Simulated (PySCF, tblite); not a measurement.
**C₄H₁₅BGe₂: geometry, infrared bands and NMR shifts**

Wanted: the infrared bands and NMR shifts of C₄H₁₅BGe₂ (`B[C@@H]([GeH3])[Ge]([CH3])([CH3])[CH3]`), by calculation.

Programs: tblite 0.8.0 and PySCF 2.14.0, with density-fitted response routines of our own. Each step states its level of theory. These are calculated values for one molecule in the gas phase, unless marked as measured. Atoms are numbered from 0 throughout.

### Step 1. The molecule as given

22 atoms, charge 0, multiplicity 1; geometry from: force field or distance geometry start.

Bonds of the start (Å): B0–C1 1.60, C1–Ge2 1.91, C1–Ge3 1.91, Ge3–C4 1.96, Ge3–C5 1.96, Ge3–C6 1.92, B0–H7 1.19, B0–H8 1.18, C1–H9 1.13, Ge2–H10 1.55, Ge2–H11 1.55, Ge2–H12 1.56, C4–H13 1.10, C4–H14 1.11, C4–H15 1.11, C5–H16 1.11, C5–H17 1.11, C5–H18 1.09, C6–H19 1.11, C6–H20 1.12, C6–H21 1.10.

### Step 2. Geometry optimisation with GFN2-xTB

The job: settings as JSON, then the geometry in Å.

```
{"job": {"kind": "relax", "xc": "GFN2-xTB", "basis": "xTB"}, "charge": 0, "multiplicity": 1}
B      1.312500    -1.849300     0.608700
C      1.215100    -0.272100     0.347900
Ge     2.407700     0.192400    -1.075300
Ge    -0.603900     0.264000     0.154400
C     -0.985200     1.869900     1.204000
C     -1.725600    -1.177500     0.871900
C     -1.186100     0.590800    -1.641700
H      1.416300    -2.249000     1.719700
H      1.063200    -2.590200    -0.271600
H      1.617700     0.186900     1.298100
H      1.699000     0.766100    -2.324300
H      3.226700    -1.045300    -1.537400
H      3.452600     1.199300    -0.503000
H     -0.334800     1.829200     2.090000
H     -0.715300     2.767700     0.610700
H     -2.067900     1.874200     1.448800
H     -1.644300    -1.127200     1.977500
H     -1.307600    -2.142100     0.513900
H     -2.746800    -1.053900     0.498600
H     -1.219700    -0.338500    -2.249800
H     -2.251200     0.946500    -1.574700
H     -0.632800     1.377500    -2.167100
```

The run is started by

```sh
$ OMP_NUM_THREADS=1 python probes_run.py task.json out
```

The driver reads the jobs from task.json and runs them one after another.

Output:

```text
step      E/eV     max force
  0    -577.62409    2.978
  1    -577.87739    1.297
  2    -577.97994    0.483
  3    -578.01643    0.399
  4    -578.06201    0.370
  5    -578.08201    0.314
  6    -578.09996    0.290
  7    -578.11183    0.375
  8    -578.12507    0.437
  9    -578.13480    0.313
 10    -578.13986    0.126
 11    -578.14171    0.098
 12    -578.14290    0.083
 13    -578.14440    0.106
 14    -578.14599    0.094
 15    -578.14740    0.108
 16    -578.14873    0.094
 17    -578.15037    0.130
 18    -578.15234    0.157
 19    -578.15409    0.116
 20    -578.15522    0.080
 21    -578.15608    0.077
 22    -578.15714    0.112
 23    -578.15857    0.153
 24    -578.16022    0.141
 25    -578.16190    0.099
 26    -578.16358    0.107
 27    -578.16536    0.093
 28    -578.16711    0.110
 29    -578.16845    0.081
 30    -578.16936    0.072
 31    -578.17016    0.068
 32    -578.17108    0.102
 33    -578.17203    0.097
 34    -578.17290    0.065
 35    -578.17371    0.062
 36    -578.17469    0.081
 37    -578.17599    0.112
 38    -578.17752    0.100
 39    -578.17893    0.091
 40    -578.18003    0.074
 41    -578.18120    0.099
 42    -578.18298    0.144
 43    -578.18573    0.152
 44    -578.18909    0.160
 45    -578.19217    0.123
 46    -578.19425    0.113
 47    -578.19435    0.172
 48    -578.19675    0.103
 49    -578.19766    0.055
 50    -578.19903    0.050
 51    -578.19967    0.067
 52    -578.20069    0.083
 53    -578.20173    0.074
 54    -578.20351    0.088
 55    -578.20468    0.086
 56    -578.20601    0.085
 57    -578.20743    0.098
 58    -578.20897    0.144
 59    -578.21076    0.137
 60    -578.21361    0.085
 61    -578.21710    0.145
 62    -578.21930    0.163
 63    -578.22359    0.123
 64    -578.22716    0.112
 65    -578.22978    0.088
 66    -578.23123    0.103
 67    -578.23121    0.142
 68    -578.23307    0.089
 69    -578.23408    0.068
 70    -578.23623    0.088
 71    -578.23809    0.120
 72    -578.23965    0.094
 73    -578.24111    0.073
 74    -578.24262    0.072
 75    -578.24432    0.123
 76    -578.24510    0.150
 77    -578.24709    0.090
 78    -578.24825    0.064
 79    -578.25037    0.095
 80    -578.25272    0.160
 81    -578.25674    0.215
 82    -578.26051    0.173
 83    -578.26317    0.104
 84    -578.26424    0.099
 85    -578.26514    0.082
 86    -578.26675    0.089
 87    -578.26888    0.087
 88    -578.27063    0.080
 89    -578.27255    0.084
 90    -578.27435    0.086
 91    -578.27584    0.082
 92    -578.27702    0.073
 93    -578.27806    0.065
 94    -578.27917    0.055
 95    -578.28037    0.064
 96    -578.28177    0.072
 97    -578.28350    0.090
 98    -578.28566    0.095
 99    -578.28820    0.101
100    -578.29102    0.092
101    -578.29371    0.087
102    -578.29584    0.094
103    -578.29753    0.074
104    -578.29879    0.076
105    -578.29977    0.092
106    -578.30082    0.069
107    -578.30168    0.064
108    -578.30231    0.049
109    -578.30329    0.068
110    -578.30400    0.062
111    -578.30451    0.056
112    -578.30499    0.065
113    -578.30554    0.070
114    -578.30608    0.089
115    -578.30660    0.074
116    -578.30714    0.044
117    -578.30794    0.061
118    -578.30847    0.091
119    -578.30956    0.107
120    -578.31046    0.074
121    -578.31123    0.062
122    -578.31177    0.049
123    -578.31230    0.066
124    -578.31286    0.069
125    -578.31352    0.053
126    -578.31420    0.064
127    -578.31474    0.043
128    -578.31506    0.044
129    -578.31528    0.038
130    -578.31552    0.045
131    -578.31583    0.032
132    -578.31615    0.031
133    -578.31636    0.030
134    -578.31653    0.027
135    -578.31667    0.021
136    -578.31680    0.021
137    -578.31691    0.023
138    -578.31704    0.031
139    -578.31721    0.041
140    -578.31744    0.050
141    -578.31763    0.049
142    -578.31785    0.034
143    -578.31800    0.022
144    -578.31812    0.024
145    -578.31817    0.020
146    -578.31824    0.015
147    -578.31829    0.014
148    -578.31833    0.014
149    -578.31837    0.014
150    -578.31841    0.015
151    -578.31846    0.016
152    -578.31851    0.016
153    -578.31855    0.013
154    -578.31858    0.013
155    -578.31861    0.013
156    -578.31865    0.015
157    -578.31870    0.016
158    -578.31875    0.017
159    -578.31880    0.019
160    -578.31884    0.014
161    -578.31887    0.012
162    -578.31889    0.007
```

The steps of the relaxation: (not every step is listed)

```
step  energy from step 0 (eV)  largest force (eV/Å)
   0                   0.0000                2.9784
   1                  -0.2533                1.2966
   2                  -0.3559                0.4835
   3                  -0.3923                0.3986
   4                  -0.4379                0.3696
   5                  -0.4579                0.3139
   6                  -0.4759                0.2901
   7                  -0.4877                0.3750
   8                  -0.5010                0.4369
  22                  -0.5331                0.1118
  36                  -0.5506                0.0806
  50                  -0.5749                0.0503
  64                  -0.6031                0.1116
  78                  -0.6242                0.0644
  92                  -0.6529                0.0730
 106                  -0.6767                0.0693
 120                  -0.6864                0.0744
 134                  -0.6924                0.0272
 148                  -0.6942                0.0137
 157                  -0.6946                0.0163
 158                  -0.6947                0.0173
 159                  -0.6947                0.0194
 160                  -0.6947                0.0144
 161                  -0.6948                0.0117
 162                  -0.6948                0.0073
```

Distances of close pairs at the start and the end, largest changes first:

```
   bond  before (Å)  after (Å)  change (Å)
 C1–Ge3       1.906      2.022      +0.116
 Ge3–C6       1.916      1.984      +0.068
  B0–C1       1.602      1.540      -0.061
Ge2–H12       1.560      1.505      -0.055
 C1–Ge2       1.914      1.967      +0.053
Ge2–H11       1.554      1.504      -0.051
Ge2–H10       1.546      1.496      -0.051
 C6–H20       1.125      1.087      -0.038
```

The next job starts from the end point, and lists it.

### Step 3. Vibrational analysis with GFN2-xTB

The job: settings as JSON, then the geometry in Å.

```
{"job": {"kind": "ir", "xc": "GFN2-xTB", "basis": "xTB"}, "charge": 0, "multiplicity": 1}
B      1.201338    -2.060668     0.048678
C      1.227161    -0.558323     0.387712
Ge     2.379260     0.491603    -0.811707
Ge    -0.655705     0.161117     0.225650
C     -0.690030     1.971899     1.054135
C     -1.893424    -1.037241     1.218882
C     -1.207219     0.270711    -1.677115
H      1.350623    -2.873725     0.879538
H      1.003228    -2.405376    -1.054961
H      1.533106    -0.346944     1.415301
H      2.084858     0.277755    -2.262507
H      3.825398     0.133354    -0.608369
H      2.282136     1.971435    -0.556933
H     -0.391780     1.926242     2.097971
H     -0.021723     2.653594     0.535851
H     -1.695802     2.380052     1.007911
H     -1.623883    -1.093039     2.269616
H     -1.858822    -2.041611     0.807367
H     -2.914941    -0.673816     1.151383
H     -1.068149    -0.687676    -2.168805
H     -2.256326     0.543703    -1.753708
H     -0.619715     1.016339    -2.206739
```

Output:

```text
mode    cm-1     km/mol
  1      21.9      0.03
  2      92.5      0.19
  3      93.5      1.10
  4      98.1      0.68
  5     106.5      0.73
  6     114.4      0.36
  7     123.5      0.49
  8     137.1      0.74
  9     139.2      0.68
 10     159.2      1.37
 11     163.9      1.54
 12     175.0      7.21
 13     247.3      8.82
 14     254.9      2.46
 15     419.8      4.13
 16     506.2     58.53
 17     526.6      5.08
 18     552.8     81.29
 19     575.3     52.25
 20     581.8     65.62
 21     600.1    125.15
 22     707.8      0.12
 23     736.9     11.99
 24     741.9     14.86
 25     781.2    328.42
 26     799.8    103.83
 27     802.5     80.33
 28     805.2    221.52
 29     834.2    210.70
 30     843.4    175.28
 31     857.5    102.45
 32     873.5    105.41
 33    1036.7     50.16
 34    1059.6     23.04
 35    1142.6      6.75
 36    1227.7    143.67
 37    1314.4      5.76
 38    1316.6      6.62
 39    1320.8      1.98
 40    1455.4      0.09
 41    1457.0      0.17
 42    1458.3      0.51
 43    1462.9      2.00
 44    1465.1      1.05
 45    1466.9      0.90
 46    1925.2    217.73
 47    2004.6    489.95
 48    2051.7    436.18
 49    2602.8    133.94
 50    2629.6    171.48
 51    2910.8     56.83
 52    3011.4     10.97
 53    3015.6      6.59
 54    3017.4      2.97
 55    3018.2      2.25
 56    3019.0      3.26
 57    3022.5     89.38
 58    3023.2     34.67
 59    3024.6     18.27
 60    3027.2     56.29
```

Which atoms move in the most intense modes:

```
cm⁻¹  km/mol                         atoms
 781   328.4  H10 27 %, H12 26 %, H11 21 %
 805   221.5  H19 18 %, H13 12 %, H15 11 %
 834   210.7     H7 32 %, H8 31 %, B0 22 %
 843   175.3     H7 26 %, H8 24 %, B0 15 %
1925   217.7  H12 51 %, H11 34 %, H10 14 %
2005   489.9            H11 56 %, H12 42 %
2052   436.2                      H10 84 %
2630   171.5     H7 64 %, H8 25 %, B0 11 %
```

### Step 4. Shielding tensors: PBE0/pcSseg-1

Settings changed since step 3:

```diff
@@ -1,2 +1,2 @@
-{"job": {"kind": "ir", "xc": "GFN2-xTB", "basis": "xTB"}, "charge": 0, "multiplicity": 1}
+{"job": {"kind": "nmr", "xc": "PBE0", "basis": "pcSseg-1"}, "charge": 0, "multiplicity": 1}
 B      1.201338    -2.060668     0.048678
```

Level: GIAO PBE0/pcSseg-1 NMR shielding, non-relativistic, gas phase.

Output:

```text
coarse grid: 77816 points
cycle   1  E = -4338.9250870558  dE = -1.196e+00  |g| = 1.309e+00  |ddm| = 4.214e+00
cycle   2  E = -4338.8623241779  dE =  6.276e-02  |g| = 1.367e+00  |ddm| = 1.414e+00
cycle   3  E = -4339.0792350493  dE = -2.169e-01  |g| = 1.151e-01  |ddm| = 8.913e-01
cycle   4  E = -4339.0809441455  dE = -1.709e-03  |g| = 4.540e-02  |ddm| = 1.200e-01
cycle   5  E = -4339.0814670652  dE = -5.229e-04  |g| = 6.554e-03  |ddm| = 4.686e-02
cycle   6  E = -4339.0814775769  dE = -1.051e-05  |g| = 2.223e-03  |ddm| = 9.152e-03
cycle   7  E = -4339.0814785643  dE = -9.874e-07  |g| = 5.465e-04  |ddm| = 2.466e-03
final grid: 162696 points
cycle   8  E = -4339.0814235227  dE = -1.289e-07  |g| = 6.994e-04  |ddm| = 3.458e-03
cycle   9  E = -4339.0814234627  dE =  5.994e-08  |g| = 8.969e-04  |ddm| = 1.275e-03
cycle  10  E = -4339.0814236297  dE = -1.669e-07  |g| = 6.062e-05  |ddm| = 7.166e-04
cycle  11  E = -4339.0814236306  dE = -9.632e-10  |g| = 1.907e-05  |ddm| = 8.243e-05
converged SCF energy = -4339.0814236306

GIAO shielding tensors (ppm)
atom      isotropic    diamagn.    paramagn.     s11        s22        s33       span
  0 B       18.622     194.145    -175.523    -63.906    -12.676    132.450    196.356
  1 C      156.262     258.746    -102.484    108.170    164.806    195.809     87.639
  2 Ge    1575.327    2756.292   -1180.964   1489.410   1537.093   1699.479    210.069
  3 Ge    1325.245    2758.360   -1433.115   1305.074   1315.634   1355.028     49.954
  4 C      185.581     252.036     -66.455    177.142    184.186    195.416     18.274
  5 C      182.205     251.994     -69.789    174.115    178.501    193.998     19.883
  6 C      187.848     252.593     -64.744    182.345    187.971    193.230     10.885
  7 H       23.940      30.930      -6.990     17.013     26.262     28.545     11.533
  8 H       24.361      31.842      -7.481     15.159     27.741     30.182     15.024
  9 H       29.668      34.628      -4.960     24.978     28.637     35.388     10.411
 10 H       27.948      30.685      -2.737     20.464     24.606     38.775     18.311
 11 H       28.076      29.139      -1.064     20.769     22.381     41.076     20.307
 12 H       27.910      30.625      -2.715     20.505     24.888     38.338     17.833
 13 H       31.524      31.552      -0.027     26.708     28.210     39.655     12.947
 14 H       30.888      32.207      -1.319     24.894     29.951     37.818     12.923
 15 H       31.538      30.673       0.865     26.428     28.284     39.901     13.472
 16 H       31.340      31.287       0.053     26.515     28.623     38.883     12.368
 17 H       31.781      31.590       0.192     26.538     29.472     39.335     12.797
 18 H       31.569      30.513       1.056     26.234     28.341     40.131     13.897
 19 H       31.100      32.183      -1.082     25.995     28.245     39.061     13.066
 20 H       31.570      30.975       0.595     26.225     28.333     40.152     13.927
 21 H       31.159      32.459      -1.299     25.557     29.989     37.933     12.376
```

Run time: 2.1 min. Hardware: 1 thread of Arm Neoverse N1, shared host; peak memory 1.1 GiB.

Shifts follow as δ = σ(reference) − σ, with reference shieldings (ppm) from runs at the same level and on the same kind of geometry: 1H TMS 31.72, 13C TMS 186.9, 11B BF3·OEt2 100.1, 73Ge GeMe4 1331. The references are single molecules in the gas phase. Atoms listed in one row are averaged.

```
                             atoms                                 environment  σ (ppm)  δ (ppm)
                                C1                 sp3 CH bonded to B and 2 Ge    156.3     30.7
                        C4, C5, C6                  methyl carbon bonded to Ge    185.2      1.7
                            H7, H8             hydrogen on a boron bonded to C    24.15     7.57
                     H10, H11, H12         hydrogen on a germanium bonded to C    27.98     3.74
                                H9  hydrogen on an sp3 CH bonded to B and 2 Ge    29.67     2.05
H13, H14, H15, H16, H17 and 4 more    hydrogen on a methyl carbon bonded to Ge    31.39     0.33
                                B0                      boron bonded to C, 2 H     18.6     81.4
                               Ge3                     germanium bonded to 4 C     1325        6
                               Ge2                  germanium bonded to C, 3 H     1575     -244
```

Charges from the same density, by scheme (e):

```
     atoms  Mulliken    IAO  Hirshfeld  ESP fit
        B0      0.22   0.01       0.11     0.29
        C1     -0.90  -0.68      -0.24    -0.32
       Ge2      0.25   0.49       0.30     0.29
       Ge3      0.57   0.95       0.44     0.91
C4, C5, C6     -0.51  -0.68      -0.21    -0.70
```

Mayer bond orders: B0–C1 1.00, C1–Ge2 0.90, C1–Ge3 0.85, Ge3–C4 1.04, Ge3–C5 1.04, Ge3–C6 1.03.

Orbitals, density, ELF and potential are computed afterwards from the orbital file.

Frontier orbitals at PBE0/pcSseg-1, with the share of their density that lies nearest to each atom:

```
orbital  energy (eV)                          lies on
   HOMO        -8.03       C1 22 %; H7 11 %; Ge3 10 %
   LUMO        -1.22  B0 44 %; H7, H8 about 13 % each
```

ELF in a plane through or near 7 of the atoms.

Ten even steps from ' ' (0.00) to '@' (1.00):
```
                                                        
                                                        
                    ::====..                            
                  ==@@@@@@@@..                          
                ..##@@@@@@@@::                          
                  ==@@@@@@%%      ----..                
                  ..::::==--    ..==++==::..            
                ..==%%@@%%**..  --++++##==::..          
      ::%%@@++....==**::--**----**##++******--          
    ..@@@@@@@@**--++##..--%%::..--**==--++++::          
    ::@@@@@@@@--::..**##**++....::--..                  
      ##@@@@%%::::..--::....++**##++..                  
        ::::::++##%%##..  ..**##==**##++..              
            --@@@@@@@@::  **@@**::%%@@@@%%..            
            ==@@@@@@@@  ..@@@@@@**%%@@@@%%..            
              ++%%@@--    @@@@%%--::##**::              
                          ..==::                        
                                                        
                                                        
                                                        
```
The map spans 12.8 Å across and 11.1 Å up, centred on the molecule. Atoms in the plane (x, y in Å): C1 (-1.0, 0.6), C4 (1.1, -1.8), H7 (-1.1, 3.0), H11 (-3.8, -0.2), H12 (-2.2, -2.0), H14 (0.3, -2.6), H15 (2.0, -2.2).

On the surface of density 0.002 e/bohr³ the electrostatic potential runs from -0.38 to 0.89 V.

### Step 5. Results

| quantity | value |
| --- | --- |
| strongest single infrared mode (GFN2-xTB) | 2005 cm⁻¹, 490 km/mol |
| zero-point energy (GFN2-xTB) | 104.3 kcal/mol |
| 13C shifts against TMS (PBE0/pcSseg-1, means over atoms taken as alike) | 30.7, 1.7 ppm |
| 1H shifts against TMS (PBE0/pcSseg-1, means over atoms taken as alike) | 7.57, 3.74, 2.05, 0.33 ppm |
| 11B shifts against BF3·OEt2 (PBE0/pcSseg-1) | 81.4 ppm |
| 73Ge shifts against GeMe4 (PBE0/pcSseg-1) | 6, -244 ppm |
| surface potential, least and greatest | -0.38 V and 0.89 V |

Over 162 steps the energy fell by 0.695 eV; of the close pairs, C1–Ge3 changed most, 1.906 to 2.022 Å. All 60 modes are real, so the xTB geometry is a minimum. The strongest single mode, at 2005 cm⁻¹, moves mainly H11 and H12. Unscaled tight-binding wavenumbers are off by several per cent, some by more. Its intensities can rank the bands wrongly. At PBE0/pcSseg-1: Shielding is most anisotropic at Ge2 (span 210 ppm, paramagnetic term -1181 ppm). At PBE0/pcSseg-1, counted by nearest atom on the grid, the HOMO lies on C1 22 %; H7 11 %, the LUMO on B0 44 %; H7, H8 about 13 % each. Spin-orbit coupling is left out, which matters for shieldings and couplings at and beside the heavy atoms.
